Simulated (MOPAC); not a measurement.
**B2H4S2Cl2 (SMILES Cl[BH-]1[SH+][BH-](Cl)[SH+]1): PM6-D3**

What is the vertical ionisation energy of B2H4S2Cl2 at PM6-D3? 

Program for the calculation: MOPAC 23.2.5.

8 further runs of the same task are left out: 1 that didn't finish, 7 set aside as unsound or not needed.

### Step 1. The structure to begin with

B2H4S2Cl2: 10 atoms, total charge 0, spin state singlet. SMILES: `Cl[BH-]1[SH+][BH-](Cl)[SH+]1`. Geometry: optimised at PM6-D3.

Bond lengths: Cl1–B2 1.802 Å, B2–S3 1.901 Å, S3–B4 1.901 Å, B4–Cl5 1.802 Å, B2–S6 1.913 Å, B4–S6 1.913 Å, B2–H7 1.202 Å, S3–H8 1.350 Å, B4–H9 1.202 Å, S6–H10 1.347 Å. Some angles: Cl1–B2–S3 112.7°, Cl1–B2–S6 112.3°, S3–B2–S6 92.0°, B2–S3–B4 87.6°, S3–B4–Cl5 112.7°, S3–B4–S6 92.0°, Cl5–B4–S6 112.3°, B2–S6–B4 87.0°, Cl1–B2–H7 113.5°, S3–B2–H7 111.4°.

### Step 2. Vibrational wavenumbers at PM6-D3

mol.mop

```
PM6-D3 FORCE THERMO AUX(PRECISION=6) THREADS=1
B2Cl2H4S2

Cl    -2.234681 1     1.474832 1     0.634000 1
B     -0.716783 1     0.562442 1     0.968864 1
S     -0.746627 1    -1.198392 1     0.252418 1
B      0.851946 1    -0.760757 1    -0.679150 1
Cl     0.709244 1    -1.007476 1    -2.458851 1
S      0.714317 1     1.082658 1    -0.188434 1
H     -0.406232 1     0.557563 1     2.130051 1
H     -1.713265 1    -1.171069 1    -0.689441 1
H      1.805245 1    -1.308567 1    -0.193384 1
H      1.757007 1     1.290250 1     0.638055 1
```

Run with:

```console
$ mopac mol.mop
```

mol.out:

```text
MOPAC v23.2.5
PM6-D3 CALCULATION RESULTS
[...]
           Empirical Formula: H4 Cl2 B2 S2  =    10 atoms
      MOLECULAR POINT GROUP   :   Cs
[...]
 DIPOLE           X         Y         Z       TOTAL
 POINT-CHG.     2.518    -1.232    -1.701     3.279
 HYBRID        -0.812     0.301     0.626     1.069
 SUM            1.706    -0.931    -1.075     2.221
          GRADIENT NORM =   0.04872
[...]
          ZERO POINT ENERGY      32.432 KCAL/MOL
[...]
 FREQUENCY            28.27         S  3 -- S  6         +30.0% (928.2%)     87.4%
[...]
 FREQUENCY           156.00         S  3 -- S  6         +25.8% (208.1%)      0.1%
[...]
 FREQUENCY          2659.53         S  3 -- H  8         +99.6% (100.0%)     99.9%
[...]
 FREQUENCY          2682.70         S  6 -- H 10         +99.5% ( 99.9%)    100.0%
[...]
 FREQUENCY          2838.18         B  4 -- H  9         +48.7% ( 70.7%)    100.0%
[...]
 FREQUENCY          2838.34         B  2 -- H  7         +48.7% ( 70.7%)    100.0%
[...]
   TEMP. (K)   PARTITION FUNCTION   H.O.F.    ENTHALPY  HEAT CAPACITY ENTROPY
                                   KCAL/MOL   CAL/MOLE    CAL/K/MOL  CAL/K/MOL
 298.00  VIB.     0.1282D+03                  3164.4687    21.5851    20.2638
         ROT.     0.6238D+06                   888.2803     2.9808    29.4973
         INT.     0.7996D+08                  4052.7490    24.5659    49.7610
         TRA.     0.1969D+28                  1480.4672     4.9680    41.1294
         TOT.                     -115.269    5533.2162    29.5339    90.8904
 200.00  VIB.     0.2251D+02                  1390.9334    14.3783    13.1430
         ROT.     0.3430D+06                   596.1613     2.9808    28.3086
[...]
           FORCE CONSTANT IN CARTESIAN COORDINATES (Millidynes/A)
    ATOM   CHEMICAL       X               Y               Z
   NUMBER   SYMBOL  FORCE CONSTANT  FORCE CONSTANT  FORCE CONSTANT
      1      Cl        3.372772        0.234268        0.236454
      2       B        4.297062        3.586966        4.140521
      3       S        3.844426        3.991336        2.614471
      4       B        5.556074        3.035503        3.432971
      5      Cl        0.368026        1.395254        2.080214
      6       S        3.525617        4.234770        2.562851
      7       H        1.159067        1.693731        2.518008
      8       H        2.350557        1.644296        0.610142
      9       H        4.220127        0.536458        0.614221
     10       H        2.070626        2.236014        0.321911
[...]
 * JOB ENDED NORMALLY *
[...]
```

It took 0.3 s on 1 thread of Intel Xeon 6975P-C (Granite Rapids), shared host.

### Step 3. The doublet cation: a single-point energy at PM6-D3

input.mop

```
PM6-D3 CHARGE=1 UHF DOUBLET DISP 1SCF AUX(PRECISION=6) T=10M THREADS=1
B2Cl2H4S2

Cl -2.234681 1 1.474832 1 0.634000 1
B -0.716783 1 0.562442 1 0.968864 1
S -0.746627 1 -1.198392 1 0.252418 1
B 0.851946 1 -0.760757 1 -0.679150 1
Cl 0.709244 1 -1.007476 1 -2.458851 1
S 0.714317 1 1.082658 1 -0.188434 1
H -0.406232 1 0.557563 1 2.130051 1
H -1.713265 1 -1.171069 1 -0.689441 1
H 1.805245 1 -1.308567 1 -0.193384 1
H 1.757007 1 1.290250 1 0.638055 1
```

Run with:

```console
$ mopac input.mop
```

input.out, cut to the lines that bear on the results:

```text
MOPAC v23.2.5
PM6-D3 CALCULATION RESULTS
[...]
           Empirical Formula: H4 Cl2 B2 S2  =    10 atoms
      MOLECULAR POINT GROUP   :   Cs
[...]
     SCF FIELD WAS ACHIEVED
[...]
                              SUM =        102.88837 KCAL/MOL = FINAL HEAT OF FORMATION
          TOTAL ENERGY            =      -1017.83526 EV
          ELECTRONIC ENERGY       =      -3544.70750 EV
          CORE-CORE REPULSION     =       2526.87224 EV
          COSMO AREA              =        156.51 SQUARE ANGSTROMS
          COSMO VOLUME            =        157.75 CUBIC ANGSTROMS
          IONIZATION POTENTIAL    =         14.669179 EV
          ALPHA SOMO LUMO (EV)    =        -14.737 -6.751
          BETA  SOMO LUMO (EV)    =        -14.669 -9.169
          NO. OF ALPHA ELECTRONS  =         18
          NO. OF BETA  ELECTRONS  =         17
          MOLECULAR WEIGHT        =        160.6776         POINT GROUP:  Cs
[...]
                             CARTESIAN COORDINATES
   1   Cl       -2.234681000     1.474832000     0.634000000
[...]
              NET ATOMIC CHARGES AND DIPOLE CONTRIBUTIONS
  ATOM NO.   TYPE          CHARGE      No. of ELECS.   s-Pop       p-Pop       d-Pop
    1         Cl          -0.066814        7.0668     1.99373     5.06947     0.00361
    2          B          -0.224142        3.2241     1.09910     2.12504
    3          S           0.425771        5.5742     1.82628     3.56791     0.18004
    4          B          -0.224045        3.2240     1.09910     2.12495
    5         Cl          -0.066863        7.0669     1.99373     5.06952     0.00361
    6          S           0.470430        5.5296     1.83278     3.51468     0.18211
    7          H           0.150704        0.8493     0.84930
    8          H           0.197767        0.8022     0.80223
    9          H           0.150681        0.8493     0.84932
   10          H           0.186510        0.8135     0.81349
 DIPOLE           X         Y         Z       TOTAL
 POINT-CHG.     2.951    -0.742     3.405     4.567
 HYBRID        -0.659     0.145    -0.744     1.004
 SUM            2.292    -0.597     2.662     3.563
[...]
                    (S**2)  =    0.770955
[...]
 * JOB ENDED NORMALLY *
[...]
```

Run time: 0.06 s. Hardware: 1 thread of Intel Xeon 6975P-C (Granite Rapids), shared host.

### Step 4. Results

At PM6-D3:

| quantity | value |
| --- | --- |
| run 2, PM6-D3: heat of formation | -115.3 kcal/mol |
| run 2, PM6-D3: lowest harmonic wavenumber | 28 cm⁻¹ |
| run 2, PM6-D3: highest harmonic wavenumber | 2838 cm⁻¹ |
| run 2, PM6-D3: zero-point energy | 135.7 kJ/mol |
| doublet cation: total energy | -37.40476 Eh |
| doublet cation: HOMO energy (over α and β) | -14.67 eV |
| doublet cation: LUMO energy (over α and β) | -9.17 eV |
| doublet cation: dispersion energy | -14.02 kJ/mol |
| doublet cation: heat of formation | 102.9 kcal/mol |
| doublet cation: ⟨S²⟩ | 0.771 |
| vertical ionisation energy (to the doublet cation) | 9.460 eV |

**Reading.** Removing an electron at fixed nuclei costs 9.46 eV (218 kcal/mol). All 24 modes (run 2, PM6-D3) are real, though the softest (28 cm⁻¹) is within numerical noise.
